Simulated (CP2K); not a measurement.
# AlBH2OF2 (SMILES O[B](F)[AlH][F]) at PBE/DZVP-MOLOPT-SR-GTH (core potential)

Aim: the energy change on altering one bond length of AlBH2OF2 at PBE/DZVP-MOLOPT-SR-GTH (core potential), from 2 runs. 

Program for the calculation: CP2K 2026.2.

## 1. The molecule

AlBH2OF2 has 7 atoms, charge 0, and is taken as a singlet. As SMILES, `O[B](F)[AlH][F]`. Geometry: relaxed at PBE0-D4/def2-TZVP. This is one conformer, not always the lowest.

Bond lengths: O1–B2 1.351 Å, B2–F3 1.331 Å, B2–Al4 2.153 Å, Al4–F5 1.661 Å, O1–H6 0.961 Å, Al4–H7 1.580 Å. Angles: O1–B2–F3 115.5°, O1–B2–Al4 122.4°, F3–B2–Al4 122.1°, B2–Al4–F5 111.0°, B2–O1–H6 113.4°, B2–Al4–H7 132.2°, F5–Al4–H7 116.8°.

## 2. A single-point energy at PBE/DZVP-MOLOPT-SR-GTH (core potential)

File run.inp:

```
&GLOBAL
    PROJECT run
    RUN_TYPE ENERGY
    PRINT_LEVEL MEDIUM
&END GLOBAL

&FORCE_EVAL
    METHOD QS
    &DFT
        BASIS_SET_FILE_NAME BASIS_MOLOPT
        POTENTIAL_FILE_NAME GTH_POTENTIALS
        &QS
            METHOD GPW
            EPS_DEFAULT 1.0E-10
        &END QS
        &MGRID
            CUTOFF 400
            REL_CUTOFF 50
            NGRIDS 4
        &END MGRID
        &POISSON
            PERIODIC NONE
            POISSON_SOLVER MULTIPOLE
        &END POISSON
        &SCF
            SCF_GUESS ATOMIC
            EPS_SCF 1.0E-06
            MAX_SCF 80
            ADDED_MOS 5
            &DIAGONALIZATION
                ALGORITHM STANDARD
            &END DIAGONALIZATION
            &MIXING
                METHOD BROYDEN_MIXING
                ALPHA 0.3
                NBUFFER 8
            &END MIXING
        &END SCF
        &XC
            &XC_FUNCTIONAL PBE
            &END XC_FUNCTIONAL
        &END XC
        &PRINT
            &MOMENTS
                PERIODIC F
                REFERENCE COM
                MAX_MOMENT 1
            &END MOMENTS
            &MO ON
                ENERGIES T
                OCCUPATION_NUMBERS T
                NDIGITS 6
                &EACH
                    QS_SCF 0
                &END EACH
                ADD_LAST NUMERIC
            &END MO
            &HIRSHFELD OFF
            &END HIRSHFELD
        &END PRINT
    &END DFT
    &SUBSYS
        &CELL
            ABC 9.3 10.5 11.5
            PERIODIC NONE
        &END CELL
        &COORD
            SCALED T
            O    0.54873656   0.48946190   0.69157826
            B    0.55405914   0.44097619   0.58289130
            F    0.62491935   0.33152857   0.57205652
            Al   0.45477957   0.53404286   0.43670000
            F    0.37508065   0.66847143   0.47707391
            H    0.49688710   0.56839524   0.69644783
            H    0.44530645   0.49787143   0.30355217
        &END COORD
        &KIND O
            BASIS_SET DZVP-MOLOPT-SR-GTH-q6
            POTENTIAL GTH-PBE-q6
        &END KIND
        &KIND B
            BASIS_SET DZVP-MOLOPT-SR-GTH-q3
            POTENTIAL GTH-PBE-q3
        &END KIND
        &KIND F
            BASIS_SET DZVP-MOLOPT-SR-GTH-q7
            POTENTIAL GTH-PBE-q7
        &END KIND
        &KIND Al
            BASIS_SET DZVP-MOLOPT-SR-GTH-q3
            POTENTIAL GTH-PBE-q3
        &END KIND
        &KIND H
            BASIS_SET DZVP-MOLOPT-SR-GTH-q1
            POTENTIAL GTH-PBE-q1
        &END KIND
    &END SUBSYS
&END FORCE_EVAL
```

Run with:

```sh
$ OMP_NUM_THREADS=1 cp2k.psmp -i run.inp > run.out 2>&1
```

Output:

```text
CP2K| version string:                                       CP2K version 2026.2
[...]
 GLOBAL| Method name                                                        CP2K
[...]
 GLOBAL| Run type                                                         ENERGY
[...]
 DFT| Spin restricted Kohn-Sham (RKS) calculation                            RKS
 DFT| Multiplicity                                                             1
[...]
 DFT| Charge                                                                   0
[...]
 FUNCTIONAL| PBE:
 QS| Method:                                                                 GPW
[...]
 QS| Density cutoff [a.u.]:                                                200.0
[...]
 QS| Relative density cutoff [a.u.]:                                        25.0
[...]
                             - Atoms:                                          7
[...]
                             - Spherical basis functions:                     75
[...]
 Number of electrons:                                                         28
[...]
     1 NoMix/Diag. 0.30E+00    1.5     0.98615400       -70.2714483103 -7.03E+01
[...]
    20 Broy./Diag. 0.30E+00    1.9     0.00000041       -70.7009222589 -1.47E-06
  *** SCF run converged in    20 steps ***
[...]
  Overlap energy of the core charge distribution:               0.00000182466326
  Self energy of the core charge distribution:               -184.67335526063593
  Core Hamiltonian energy:                                     52.48750670620201
  Hartree energy:                                              76.91630931621079
  Exchange-correlation energy:                                -15.43138484537373
  Total energy:                                               -70.70092225893362
[...]
                     Mulliken Population Analysis
 #  Atom  Element  Kind  Atomic population                           Net charge
       1     O        1          6.153552                             -0.153552
       2     B        2          2.814084                              0.185916
       3     F        3          7.174248                             -0.174248
       4     Al       4          2.652564                              0.347436
       5     F        3          7.423956                             -0.423956
       6     H        5          0.852051                              0.147949
       7     H        5          0.929545                              0.070455
 # Total charge                             28.000000                 -0.000000
[...]
  Dipole moment [Debye]
    X= -0.3088942E+00 Y=  0.3880552E+00 Z= -0.3227679E+00  Total=      0.5917614
 ENERGY| Total FORCE_EVAL ( QS ) energy [hartree]            -70.700922258933616
[...]
```

It took 37 s on 1 thread of Arm Neoverse V1, shared host; peak memory 1.6 GiB.

## 3. The distorted shape at the same level

File mol.inp:

```
&GLOBAL
  PROJECT mol
  RUN_TYPE ENERGY
  PRINT_LEVEL MEDIUM
&END GLOBAL

&FORCE_EVAL
  METHOD Quickstep
  &DFT
    BASIS_SET_FILE_NAME BASIS_MOLOPT
    POTENTIAL_FILE_NAME GTH_POTENTIALS
    ! Quickstep
    &QS
      METHOD GPW
      EPS_DEFAULT 1.0E-10
    &END QS
    &MGRID
      CUTOFF 400
      REL_CUTOFF 50
      NGRIDS 4
    &END MGRID
    ! isolated system
    &POISSON
      PERIODIC NONE
      POISSON_SOLVER MULTIPOLE
    &END POISSON
    ! SCF settings
    &SCF
      SCF_GUESS ATOMIC
      EPS_SCF 1.0E-06
      MAX_SCF 100
      ADDED_MOS 5
      &DIAGONALIZATION
        ALGORITHM STANDARD
      &END DIAGONALIZATION
      &MIXING
        METHOD PULAY_MIXING
        ALPHA 0.4
        NBUFFER 8
      &END MIXING
    &END SCF
    ! functional
    &XC
      &XC_FUNCTIONAL PBE
      &END XC_FUNCTIONAL
    &END XC
    &PRINT
      &MOMENTS
        PERIODIC F
        REFERENCE COM
        MAX_MOMENT 1
      &END MOMENTS
      &MO ON
        ENERGIES T
        OCCUPATION_NUMBERS T
        NDIGITS 6
        &EACH
          QS_SCF 0
        &END EACH
        ADD_LAST NUMERIC
      &END MO
      &HIRSHFELD OFF
      &END HIRSHFELD
    &END PRINT
  &END DFT
  &SUBSYS
    &CELL
      ABC 9.3 10.5 12.7
      PERIODIC NONE
    &END CELL
    &COORD
      SCALED T
      O    0.54873656   0.48946190   0.72170299
      B    0.55405914   0.44097619   0.62328567
      F    0.62491935   0.33152857   0.61347465
      Al   0.45477957   0.53404286   0.49090772
      F    0.37508065   0.66847143   0.52746677
      H    0.49688710   0.56839524   0.72611244
      H    0.43772796   0.46893438   0.27388756
    &END COORD
    &KIND O
      BASIS_SET DZVP-MOLOPT-SR-GTH-q6
      POTENTIAL GTH-PBE-q6
    &END KIND
    &KIND B
      BASIS_SET DZVP-MOLOPT-SR-GTH-q3
      POTENTIAL GTH-PBE-q3
    &END KIND
    &KIND F
      BASIS_SET DZVP-MOLOPT-SR-GTH-q7
      POTENTIAL GTH-PBE-q7
    &END KIND
    &KIND Al
      BASIS_SET DZVP-MOLOPT-SR-GTH-q3
      POTENTIAL GTH-PBE-q3
    &END KIND
    &KIND H
      BASIS_SET DZVP-MOLOPT-SR-GTH-q1
      POTENTIAL GTH-PBE-q1
    &END KIND
  &END SUBSYS
&END FORCE_EVAL
```

Run with:

```sh
$ OMP_NUM_THREADS=1 cp2k.psmp -i mol.inp -o mol.out
```

Output:

```text
CP2K| version string:                                       CP2K version 2026.2
[...]
 GLOBAL| Method name                                                        CP2K
[...]
 GLOBAL| Run type                                                         ENERGY
[...]
 DFT| Spin restricted Kohn-Sham (RKS) calculation                            RKS
 DFT| Multiplicity                                                             1
[...]
 DFT| Charge                                                                   0
[...]
 FUNCTIONAL| PBE:
 QS| Method:                                                                 GPW
[...]
 QS| Density cutoff [a.u.]:                                                200.0
[...]
 QS| Relative density cutoff [a.u.]:                                        25.0
[...]
                             - Atoms:                                          7
[...]
                             - Spherical basis functions:                     75
[...]
 Number of electrons:                                                         28
[...]
     1 NoMix/Diag. 0.40E+00    1.6     0.98274434       -70.2210412988 -7.02E+01
[...]
    20 Pulay/Diag. 0.40E+00    2.0     0.00000029       -70.5786101337  1.74E-06
  *** SCF run converged in    20 steps ***
[...]
  Overlap energy of the core charge distribution:               0.00000182332579
  Self energy of the core charge distribution:               -184.67335526063593
  Core Hamiltonian energy:                                     52.35298730829641
  Hartree energy:                                              77.06157166923472
  Exchange-correlation energy:                                -15.31981567390581
  Total energy:                                               -70.57861013368483
[...]
                     Mulliken Population Analysis
 #  Atom  Element  Kind  Atomic population                           Net charge
       1     O        1          6.151740                             -0.151740
       2     B        2          2.768858                              0.231142
       3     F        3          7.165847                             -0.165847
       4     Al       4          2.801505                              0.198495
       5     F        3          7.400268                             -0.400268
       6     H        5          0.849074                              0.150926
       7     H        5          0.862708                              0.137292
 # Total charge                             28.000000                  0.000000
[...]
  Dipole moment [Debye]
    X= -0.1297776E+00 Y=  0.3396305E+00 Z=  0.3837440E+00  Total=      0.5286308
 ENERGY| Total FORCE_EVAL ( QS ) energy [hartree]            -70.578610133684833
[...]
```

Run time: 38 s. Hardware: 1 thread of Arm Neoverse V1, shared host; peak memory 1.7 GiB.

## 4. Outcome

At PBE/DZVP-MOLOPT-SR-GTH (core potential):

| quantity | value |
| --- | --- |
| first shape: total energy | -70.70092 Eh |
| first shape: dipole moment | 0.59 D |
| first shape: HOMO energy | -6.59 eV |
| first shape: LUMO energy | -2.79 eV |
| first shape: HOMO–LUMO gap | 3.80 eV |
| distorted shape: total energy | -70.57861 Eh |
| distorted shape: dipole moment | 0.53 D |
| distorted shape: HOMO energy | -5.38 eV |
| distorted shape: LUMO energy | -3.01 eV |
| distorted shape: HOMO–LUMO gap | 2.37 eV |
| energy change with the Al4–H7 bond stretched from 1.580 to 2.844 Å | 3.328 eV |

What this shows: With the Al4–H7 bond stretched from 1.580 to 2.844 Å the energy rises by 3.33 eV (321 kJ/mol). The first shape isn't relaxed at this level, so the change isn't measured from a minimum.
